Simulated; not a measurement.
**CrHg3: a trial structure relaxed**

Where does CrHg3 go from the start given, Cu3Au (L1_2) type (Pm-3m, No. 221)?

Program: an electronic-structure code. Level of theory: DFT PBE, scalar-relativistic, plane waves, PAW. These are calculated values, not measurements.

**1. The starting structure**

It takes space group Pm-3m (No. 221, cubic). The conventional cell has a = 4.396 Å, b = 4.396 Å, c = 4.396 Å, α = 90.00°, β = 90.00°, γ = 90.00°. Cr (site symmetry m-3m) has 12 Hg at 3.11 Å as nearest neighbours. Hg (site symmetry 4/mmm) has 4 Cr at 3.11 Å and 8 Hg at 3.11 Å as nearest neighbours.

As a file:

```cif
data_structure
_symmetry_space_group_name_H-M 'P 1'
_symmetry_Int_Tables_number 1
_cell_length_a 4.3963
_cell_length_b 4.3963
_cell_length_c 4.3963
_cell_angle_alpha 90.000
_cell_angle_beta 90.000
_cell_angle_gamma 90.000
_cell_volume 84.97
loop_
_atom_site_label
_atom_site_type_symbol
_atom_site_fract_x
_atom_site_fract_y
_atom_site_fract_z
_atom_site_occupancy
Cr1 Cr 0.00000 0.00000 0.00000 1
Hg1 Hg 0.00000 0.50000 0.50000 1
Hg2 Hg 0.50000 0.00000 0.50000 1
Hg3 Hg 0.50000 0.50000 0.00000 1
```

**2. A first look at the start**

Input file input.yaml:

```yaml
crystal:
  lattice:
    - [4.3962855878, 0.0, 0.0]
    - [0.0, 4.3962855878, 0.0]
    - [0.0, 0.0, 4.3962855878]
  atoms:
    - { symbol: Cr, position: [0.0, 0.0, 0.0], spin: 3.0 }
    - { symbol: Hg, position: [0.0, 0.5, 0.5] }
    - { symbol: Hg, position: [0.5, 0.0, 0.5] }
    - { symbol: Hg, position: [0.5, 0.5, 0.0] }
basis:
  ecutwfc: 420
kpoints:
  mp_grid: { grid: [4, 4, 4] }
hamiltonian:
  xc: pbe
scf:
  occupations: { method: gaussian, width: 0.1 }
  lower_state_search: "off"
output:
  forces: true
  stress: true
  eigenvalues: true
  populations: true
magnetization:
  spin_polarized: true
```

The run is started by

```bash
$ dft run input.yaml --threads 1 --pin off --max-ram 2560MiB --backend cpu --events-out ev --progress --plain --runs-dir out
```

Log, cut to the lines that bear on the results:

```text
Warning: RAYON_NUM_THREADS=1 ignored (pool sized by the plan → 1); use --threads N
[...]
Pseudopotentials: kind: paw
Pseudopotential: Cr, paw, valence charge 14, recommended cutoff 420 eV (normal), Cr.paw
Pseudopotential: Hg, paw, valence charge 20, recommended cutoff 420 eV (normal), Hg.paw
Functional definition: PBE
[...]
Crystal: 4 atoms, lattice volume = 84.968 Å³
Basis set: ecut = 420 eV, 1647 PW (Γ), exchange–correlation on 60×60×60 points (8 copies of the dense FFT grid, shifted against one another)
Bands: 47, of which v1, the nominal top of the filled ones, is band 37 counted from 1 (36 counted from 0)
Symmetry: 48 space group operations
Space group: Pm-3m (ITA 221), of the structure as read, at distance tolerance 4.4e-5 Å
Magnetic group: BNS 221.92 (UNI 1594), of the structure as read, at distance tolerance 4.4e-5 Å
k-points: 10 of 64
[...]
Starting moments: Σ|m| = 3 μB on 1 of 4 sites
[...]
SCF iter   1: F=—  HF=-44816.893978 eV  |F-HF|=—  |Δ(HF+E_count)|=         —  Δρ=4.29e-2 (↑2.20e-2 ↓4.29e-2)  dr2=3.70e0  dr2_m=1.67e-1  M=3.130 μB ∫|m|=3.499 μB  β_m=0.30  ethr=3.10e-3  ⟨swp⟩=6.7  Hψ=3219  notcnv=0  defer=1
[...]
spin=Collinear: Resta preconditioning applied to the charge; magnetization (m = ρ↑ − ρ↓) channel mixes plain (no charge-response kernel on spin).
[...]
spin=Collinear: Kerker preconditioning applied to the charge; magnetization (m = ρ↑ − ρ↓) channel mixes plain (no charge-response kernel on spin).
[...]
SCF iter  11: F=-44816.604856 eV  HF=-44816.604856 eV  |F-HF|=3.24e-8  |Δ(HF+E_count)|=   3.46e-7  Δρ=7.33e-6 (↑7.33e-6 ↓3.96e-6)  dr2=6.19e-8  dr2_m=1.09e-8  M=4.200 μB ∫|m|=4.418 μB  ethr=1.35e-10  ⟨swp⟩=9.6  Hψ=3837  notcnv=0
[...]
SCF converged after 11 iterations
Magnetization: 4.1995 μB (39.0998 up, 34.9002 down)
Absolute magnetization: 4.4227 μB (∫|ρ↑−ρ↓|, with the PAW one-centre terms)
Spin contamination: 0.2385 ħ² per cell (⟨S²⟩ above its minimum at these occupations)
Per-site moments (μB) at R_I (Å): [(3.9976636763857467, 1.2823153823560027), (-0.011272963006838051, 1.2823153823560027), (-0.011272963006838324, 1.2823153823560027), (-0.011272963006837868, 1.2823153823560027)]
Free energy (F): -44816.604856 eV
[...]
E sigma→0 (E₀):  -44816.599012 eV
Entropy (-TS):   -0.011689 eV (-2.922 meV/atom)
Fermi energy:    15.566021 eV
[...]
--- Forces (eV/Å), atoms counted from 1 ---
  atom   1  Cr    -0.00000000     0.00000000     0.00000000
  atom   2  Hg     0.00000000     0.00000000     0.00000000
  atom   3  Hg     0.00000000    -0.00000000     0.00000000
  atom   4  Hg     0.00000000    -0.00000000     0.00000000
[...]
--- Stress (GPa, compression-positive) ---
        0.832795       0.000000       0.000000
       -0.000000       0.832795       0.000000
        0.000000       0.000000       0.832795
  P = ⅓ Tr σ = 0.8328 GPa (8.328 kbar)
--- Band table (eV; the first three rows and the last of 20) ---
[...]
--- Löwdin populations: 4 sites ---
  site symbol       q [e]    m [muB]
     0     Cr     14.1735     4.3466
     1     Hg     19.4969    -0.0184
     2     Hg     19.4969    -0.0184
     3     Hg     19.4969    -0.0184
  spilling = 0.018052 (of n_electrons = 74.000000)
```

Wall time 12 s (1 thread of Intel Xeon Platinum 8259CL at 2.50GHz (Skylake/Cascade Lake), shared host); peak memory 0.43 GiB.

By site:

| atom | moment in the atom's sphere (μB) | Löwdin electrons |
| --- | --- | --- |
| Cr1 | 4.00 | 14.17 |
| Hg2 | -0.01 | 19.50 |
| Hg3 | -0.01 | 19.50 |
| Hg4 | -0.01 | 19.50 |

The Löwdin counts miss 1.34 of the 74 electrons, which the atomic orbitals do not span, so they are no charges.

The probe gives pressure 0.8 GPa, largest force 0.00 eV/Å, gap on this mesh none (metal). By this gap the next run takes a mesh of 10×10×10.

**3. Full relaxation**

Input file input.yaml:

```yaml
crystal:
  lattice:
    - [4.3962855878, 0.0, 0.0]
    - [0.0, 4.3962855878, 0.0]
    - [0.0, 0.0, 4.3962855878]
  atoms:
    - { symbol: Cr, position: [0.0, 0.0, 0.0], spin: 4.4 }
    - { symbol: Hg, position: [0.0, 0.5, 0.5] }
    - { symbol: Hg, position: [0.5, 0.0, 0.5] }
    - { symbol: Hg, position: [0.5, 0.5, 0.0] }
basis:
  ecutwfc: 420
kpoints:
  mp_grid: { grid: [10, 10, 10] }
hamiltonian:
  xc: pbe
scf:
  occupations: { method: gaussian, width: 0.1 }
output:
  forces: true
  stress: true
  eigenvalues: true
  populations: true
magnetization:
  spin_polarized: true
relax:
  adjacent_minimum: "off"
  f_tol: 0.01
  max_steps: 80
  cell: { stress_tol: 0.05 }
```

The run is started by

```bash
$ dft run input.yaml --threads 1 --pin off --max-ram 2560MiB --backend cpu --events-out ev --progress --plain --runs-dir out
```

Log:

```text
Warning: RAYON_NUM_THREADS=1 ignored (pool sized by the plan → 1); use --threads N
Engine: dft, x86_64-unknown-linux-gnu
Pseudopotentials: kind: paw
Pseudopotential: Cr, paw, valence charge 14, recommended cutoff 420 eV (normal), Cr.paw
Pseudopotential: Hg, paw, valence charge 20, recommended cutoff 420 eV (normal), Hg.paw
Functional definition: PBE
  parameter kappa = 0.804
  parameter beta = 0.06672455060314922
  exchange = pbe_x(kappa = kappa, mu = beta*pi^2/3)
  correlation = pbe_c(beta = beta)
Crystal: 4 atoms, lattice volume = 84.968 Å³
Basis set: ecut = 420 eV, 1647 PW (Γ), exchange–correlation on 60×60×60 points (8 copies of the dense FFT grid, shifted against one another)
Bands: 48, of which v1, the nominal top of the filled ones, is band 37 counted from 1 (36 counted from 0)
Symmetry: 48 space group operations
Space group: Pm-3m (ITA 221), of the structure as read, at distance tolerance 4.4e-5 Å
Magnetic group: BNS 221.92 (UNI 1594), of the structure as read, at distance tolerance 4.4e-5 Å
k-points: 56 of 1000
Non-local potential: Cr, projectors of the file, l = 0: 3, l = 1: 2, l = 2: 3, l = 3: 1
Non-local potential: Hg, projectors of the file, l = 0: 3, l = 1: 2, l = 2: 2, l = 3: 1
PAW form: soft (Blöchl's): semilocal exchange-correlation on the pseudo side does not see the compensation charge
PAW one-centre angular grid: Cr, 590 points (default); XC on 64 Gauss nodes
PAW one-centre angular grid: Hg, 590 points (default); XC on 64 Gauss nodes
Initial density: superposition of atomic densities (chi_scale 0.1, normalization cell)
Starting moments: Σ|m| = 4.4 μB on 1 of 4 sites
Initial wavefunctions: pseudopotential atomic-orbital guess
Functional: x = pbe(κ = 0.804, μ = 0.2195149727645171), c = pbe(β = 0.06672455060314922)
iter 1 solved again at ethr=2.00e-3 eV; its pass at ethr=3.10e-3 eV (dr2=1.48e0 eV) is discarded
SCF iter   1: F=—  HF=-44817.006044 eV  |F-HF|=—  |Δ(HF+E_count)|=         —  Δρ=1.89e-2 (↑1.89e-2 ↓1.89e-2)  dr2=1.48e0  dr2_m=8.07e-3  M=4.142 μB ∫|m|=4.366 μB  β_m=0.30  ethr=2.00e-3  ⟨swp⟩=1.2  Hψ=24880  notcnv=0
Mixer restart at iter 1: flushing history
preconditioner: auto → Kerker (q_TF=auto, 2.666 Å⁻¹)  [metal: Δε(μ)=0.009 eV  Ē_g=10.615 eV  σ=0.100 eV  W_gap=0.05  n_scr=26 (ndim 8)  ℏωp=26.1 eV  f_vac=0.000  D(μ)=1.98/eV (n_scr^D=18)]
spin=Collinear: Kerker preconditioning applied to the charge; magnetization (m = ρ↑ − ρ↓) channel mixes plain (no charge-response kernel on spin).
SCF iter   2: F=—  HF=-44816.847682 eV  |F-HF|=—  |Δ(HF+E_count)|=   1.58e-1  Δρ=1.39e-2 (↑1.29e-2 ↓1.39e-2)  dr2=7.67e-1  dr2_m=7.95e-3  M=4.154 μB ∫|m|=4.391 μB  β_m=0.63  ethr=2.00e-3  ⟨swp⟩=2.0  Hψ=6459  notcnv=0
SCF iter   3: F=—  HF=-44816.674939 eV  |F-HF|=—  |Δ(HF+E_count)|=   1.73e-1  Δρ=3.60e-3 (↑3.43e-3 ↓3.60e-3)  dr2=4.11e-2  dr2_m=1.33e-4  M=4.146 μB ∫|m|=4.424 μB  β_m=0.68  ethr=1.04e-3  ⟨swp⟩=2.0  Hψ=8929  notcnv=0  defer=46
SCF iter   4: F=—  HF=-44816.677638 eV  |F-HF|=—  |Δ(HF+E_count)|=         —  Δρ=3.07e-3 (↑3.07e-3 ↓1.58e-3)  dr2=1.06e-2  dr2_m=2.06e-3  M=4.171 μB ∫|m|=4.451 μB  β_m=0.68  ethr=5.55e-5  ⟨swp⟩=2.0  Hψ=9379  notcnv=0  defer=123
Mixer restart at iter 4: flushing history
SCF iter   5: F=—  HF=-44816.677888 eV  |F-HF|=—  |Δ(HF+E_count)|=   2.49e-4  Δρ=1.04e-3 (↑1.04e-3 ↓8.28e-4)  dr2=3.59e-3  dr2_m=6.07e-5  M=4.154 μB ∫|m|=4.435 μB  β_m=0.68  ethr=1.43e-5  ⟨swp⟩=2.0  Hψ=8597  notcnv=0  defer=51
SCF iter   6: F=—  HF=-44816.677887 eV  |F-HF|=—  |Δ(HF+E_count)|=   1.20e-6  Δρ=8.91e-4 (↑8.91e-4 ↓5.32e-4)  dr2=1.89e-3  dr2_m=1.33e-4  M=4.162 μB ∫|m|=4.442 μB  β_m=0.76  ethr=4.86e-6  ⟨swp⟩=2.0  Hψ=7625  notcnv=0  defer=86
SCF iter   7: F=—  HF=-44816.677706 eV  |F-HF|=—  |Δ(HF+E_count)|=   1.81e-4  Δρ=3.24e-4 (↑3.24e-4 ↓1.25e-4)  dr2=1.32e-4  dr2_m=2.24e-5  M=4.155 μB ∫|m|=4.436 μB  β_m=0.88  ethr=2.56e-6  ⟨swp⟩=2.0  Hψ=6135  notcnv=0  defer=152
SCF iter   8: F=—  HF=-44816.677704 eV  |F-HF|=—  |Δ(HF+E_count)|=   1.90e-6  Δρ=8.25e-5 (↑8.25e-5 ↓4.05e-5)  dr2=1.43e-5  dr2_m=6.26e-7  M=4.154 μB ∫|m|=4.435 μB  β_m=0.94  ethr=1.78e-7  ⟨swp⟩=2.0  Hψ=8081  notcnv=0  defer=158
SCF iter   9: F=—  HF=-44816.677701 eV  |F-HF|=—  |Δ(HF+E_count)|=   2.73e-6  Δρ=5.08e-5 (↑5.08e-5 ↓1.82e-5)  dr2=3.35e-6  dr2_m=4.29e-7  M=4.155 μB ∫|m|=4.436 μB  β_m=0.97  ethr=1.94e-8  ⟨swp⟩=2.2  Hψ=8812  notcnv=0  defer=158
SCF iter  10: F=—  HF=-44816.677701 eV  |F-HF|=—  |Δ(HF+E_count)|=   2.47e-7  Δρ=3.06e-5 (↑3.06e-5 ↓8.03e-6)  dr2=1.13e-6  dr2_m=1.45e-7  M=4.155 μB ∫|m|=4.436 μB  β_m=0.98  ethr=4.53e-9  ⟨swp⟩=2.1  Hψ=9050  notcnv=0  defer=158
SCF iter  11: F=—  HF=-44816.677701 eV  |F-HF|=—  |Δ(HF+E_count)|=   1.40e-7  Δρ=2.30e-6 (↑1.94e-6 ↓2.30e-6)  dr2=1.92e-8  dr2_m=3.26e-10  M=4.155 μB ∫|m|=4.436 μB  β_m=0.99  ethr=1.53e-9  ⟨swp⟩=2.0  Hψ=7304  notcnv=0  defer=158
SCF iter  12: F=-44816.677701 eV  HF=-44816.677701 eV  |F-HF|=1.14e-8  |Δ(HF+E_count)|=   1.01e-8  Δρ=3.42e-6 (↑3.42e-6 ↓7.19e-7)  dr2=1.46e-8  dr2_m=1.94e-9  M=4.155 μB ∫|m|=4.436 μB  ethr=2.60e-11  ⟨swp⟩=6.1  Hψ=19518  notcnv=0
SCF 1 converged in 12 iterations: F = -44816.677701 eV  dr2 = 1.46e-8
relax step   1: F+E_penalty+E_count = -44816.67770128 eV  Δ(F+E_penalty+E_count) = +0.000e0 eV  max|allowed force component| = 5.289e-29 eV/Å  Δτ_max = 0.0000 Å  P = +0.395 GPa  Ω = 84.968 Å³  (12 SCF iters, dr2 threshold 1.00e-7 eV, accepted)
[... 18 lines left out ...]
relax step   2: F+E_penalty+E_count = -44816.67823225 eV  Δ(F+E_penalty+E_count) = -5.310e-4 eV  max|allowed force component| = 2.854e-29 eV/Å  Δτ_max = 0.0000 Å  P = -0.077 GPa  Ω = 85.765 Å³  energy of the carried Pulay correction = -2.440e-4 eV  (8 SCF iters, dr2 threshold 3.91e-7 eV, accepted)
[... 13 lines left out ...]
relax step   3: F+E_penalty+E_count = -44816.67830475 eV  Δ(F+E_penalty+E_count) = -7.249e-5 eV  max|allowed force component| = 2.060e-29 eV/Å  Δτ_max = 0.0000 Å  P = -0.002 GPa  Ω = 85.634 Å³  energy of the carried Pulay correction = -2.040e-4 eV  (8 SCF iters, dr2 threshold 1.49e-8 eV, accepted)
[... 13 lines left out ...]
relax step   4: F+E_penalty+E_count = -44816.67850080 eV  Δ(F+E_penalty+E_count) = -1.961e-4 eV  max|allowed force component| = 2.413e-29 eV/Å  Δτ_max = 0.0000 Å  P = -0.002 GPa  Ω = 85.634 Å³  stress off target by 1.74e-3 GPa  SCF on the basis re-selected at this cell (its energy is not comparable with the rows above)  (8 SCF iters)
basis re-selected at this cell: Δ(F+E_penalty+E_count) = -1.961e-4 eV, ΔP = +0.000 GPa vs the last step (what re-selecting the basis moved, of the pressure what is left beyond the Pulay correction that the steps carried, after the strain that the cell walked since its last selection, with what the two solves' SCF thresholds leave and, on support functions, any second-order correction that the steps lacked; it is no measure of the basis error at this ecutwfc). This SCF's stress stands 1.74e-3 GPa from its target on what of the cell is left free (relax.cell.stress_tol is 5.00e-2 GPa) and its largest allowed force component is 2.41e-29 eV/Å (relax.f_tol is 1.00e-2 eV/Å): within both
SCF converged after 8 iterations
Magnetization: 4.1758 μB (39.0879 up, 34.9121 down)
Absolute magnetization: 4.4531 μB (∫|ρ↑−ρ↓|, with the PAW one-centre terms)
Spin contamination: 0.2322 ħ² per cell (⟨S²⟩ above its minimum at these occupations)
Per-site moments (μB) at R_I (Å): [(3.9940328674543655, 1.2856551613369216), (-0.02215876086719177, 1.2856551613369216), (-0.02215876086719144, 1.2856551613369216), (-0.022158760867191256, 1.2856551613369216)]
Free energy (F): -44816.678501 eV
Harris-Foulkes:  -44816.678501 eV  (|F-HF|=1.46e-11)
Internal energy: -44816.668668 eV  (E = F + TS)
E sigma→0 (E₀):  -44816.673585 eV
Entropy (-TS):   -0.009833 eV (-2.458 meV/atom)
Fermi energy:    15.232552 eV
--- Per-component energies (eV) ---
  E_band       = -1354.069658
  E_kinetic    = 2152.472468
  E_local      = -8897.553107  (includes V_loc(G=0)·N_el)
  E_nonlocal   = 301.323453
  E_hartree    = 3811.731872
  E_xc         = -799.670200
  E_vxc        = -963.349958  (∫ρ·V_xc dr)
  E_paw        = -31032.887048  (= ΣΔE_a)
  E_vpaw       = -1570.429325  (= ΣTr[D̂ρ^β])
  E_aug_tail   = 0.003244  (compensation charges beyond the density's cutoff)
  E_ewald      = -10352.089351
  E_smearing   = -0.009833  (= −TS)
  E_closure    = -0.000000  (closes the sum)
  Σ components = -44816.678501   (vs F -44816.678501, Δ=0.00e0)
--- Forces (eV/Å), atoms counted from 1 ---
  atom   1  Cr     0.00000000    -0.00000000    -0.00000000
  atom   2  Hg     0.00000000     0.00000000     0.00000000
  atom   3  Hg    -0.00000000     0.00000000    -0.00000000
  atom   4  Hg     0.00000000     0.00000000     0.00000000
  max |Σ_I F_I| component: 4.65e-29 eV/Å
--- Stress (GPa, compression-positive) ---
       -0.001740      -0.000000      -0.000000
       -0.000000      -0.001740       0.000000
       -0.000000       0.000000      -0.001740
  P = ⅓ Tr σ = -0.0017 GPa (-0.017 kbar)
--- Band table (eV; the first three rows and the last of 112) ---
  k-point 0 ↑: bands = ["-99.9919", "-99.9899", "-99.9899", "-57.3941", "-48.4470", "-48.4470", "-48.4470", "-48.4289", "-48.4289", "-48.4289", "-48.4074", "-48.4074", "-48.4074", "-28.7898", "-28.7898", "-28.7898", "5.7789", "6.7750", "6.9793", "6.9793", "6.9793", "7.1996", "7.1996", "8.2195", "8.2195", "8.2195", "8.7266", "8.7266", "9.1037", "9.3063", "9.3063", "9.3063", "13.5299", "13.5299", "14.3531", "14.3531", "14.3531", "14.8751", "14.8751", "14.8751", "16.6089", "16.6089", "19.1308", "22.4205", "22.4205", "22.4205", "22.6930", "22.6930"]
[... 3 lines left out ...]
--- Relaxed structure (3 steps of the walk, 3 accepted, 1 SCFs on fresh bases) ---
  F+E_penalty+E_count = -44816.67850080 eV   max|allowed force component| = 2.413e-29 eV/Å   (the final SCF, on the basis selected at the relaxed cell)
  cell:  # Å, volume = 85.6341 Å³
    - [4.407735674418531, 0.0, -5.135813185032629e-34]
    - [6.419766481290786e-35, 4.407735674418531, -6.419766481290786e-35]
    - [-3.851859888774472e-34, -6.419766481290786e-35, 4.407735674418531]
  atoms:
    - { symbol: Cr, position: [3.1658209722252066e-36, 3.850322804120556e-37, 3.7077182558139527e-37] }
    - { symbol: Hg, position: [-5.9893910287154e-37, 0.5, 0.5] }
    - { symbol: Hg, position: [0.5, -7.130227417239154e-38, 0.5] }
    - { symbol: Hg, position: [0.5, 0.5, -8.556272897647944e-38] }
--- Löwdin populations: 4 sites ---
  site symbol       q [e]    m [muB]
     0     Cr     14.1639     4.3159
     1     Hg     19.4917    -0.0390
     2     Hg     19.4917    -0.0390
     3     Hg     19.4917    -0.0390
  spilling = 0.018391 (of n_electrons = 74.000000)
```

Wall time 2.8 min (1 thread of Intel Xeon Platinum 8259CL at 2.50GHz (Skylake/Cascade Lake), shared host); peak memory 0.66 GiB.

Relaxation path:

| step | energy from step 1 (eV/cell) | largest force component (eV/Å) | pressure (GPa) | volume (Å³) |
| --- | --- | --- | --- | --- |
| 1 | 0.0000 | 0.0000 | 0.40 | 84.97 |
| 2 | -0.0005 | 0.0000 | -0.08 | 85.77 |
| 3 | -0.0006 | 0.0000 | 0.00 | 85.63 |
| 4 | -0.0008 | 0.0000 | 0.00 | 85.63 |

Step 1 is the start. Step 4 repeats the geometry before it on a plane-wave basis chosen anew for that cell, so its energy need not be comparable with the rows above.

|  | before | after | change |
| --- | --- | --- | --- |
| a (Å) | 4.396 | 4.408 | +0.3 % |
| b (Å) | 4.396 | 4.408 | +0.3 % |
| c (Å) | 4.396 | 4.408 | +0.3 % |
| volume (Å³/atom) | 21.24 | 21.41 | +0.8 % |
| shortest distance (Å) | 3.109 | 3.117 | +0.3 % |
| space group (0.01 Å) | Pm-3m | Pm-3m | same |

Forces and stress were held to the start's 48 operations: a distortion of lower symmetry was not tested.

Per atom:

| atom | moment in the atom's sphere (μB) | Löwdin electrons |
| --- | --- | --- |
| Cr1 | 3.99 | 14.16 |
| Hg2 | -0.02 | 19.49 |
| Hg3 | -0.02 | 19.49 |
| Hg4 | -0.02 | 19.49 |

The Löwdin counts miss 1.36 of the 74 electrons, which the atomic orbitals do not span, so they are no charges.

**4. Results**

Formation energies count from the elements, computed with the same settings in runs not shown here.

```
                          quantity                                                                      value
                              cell  a = 4.408 Å, b = 4.408 Å, c = 4.408 Å, α = 90.00°, β = 90.00°, γ = 90.00°
                       space group                                                            Pm-3m (No. 221)
                            volume                                                              21.41 Å³/atom
                   gap on the mesh                                                               none (metal)
formation energy from the elements                                                             +0.350 eV/atom
                    largest moment                                                                    3.99 μB
```

The space group stayed Pm-3m, and from the first guess the volume went from 21.24 to 21.41 Å³/atom. The formation energy of +0.35 eV/atom is positive, so the elements lie lower than this structure; another structure of the compound can lie lower. Spin-orbit coupling is left out for Hg.
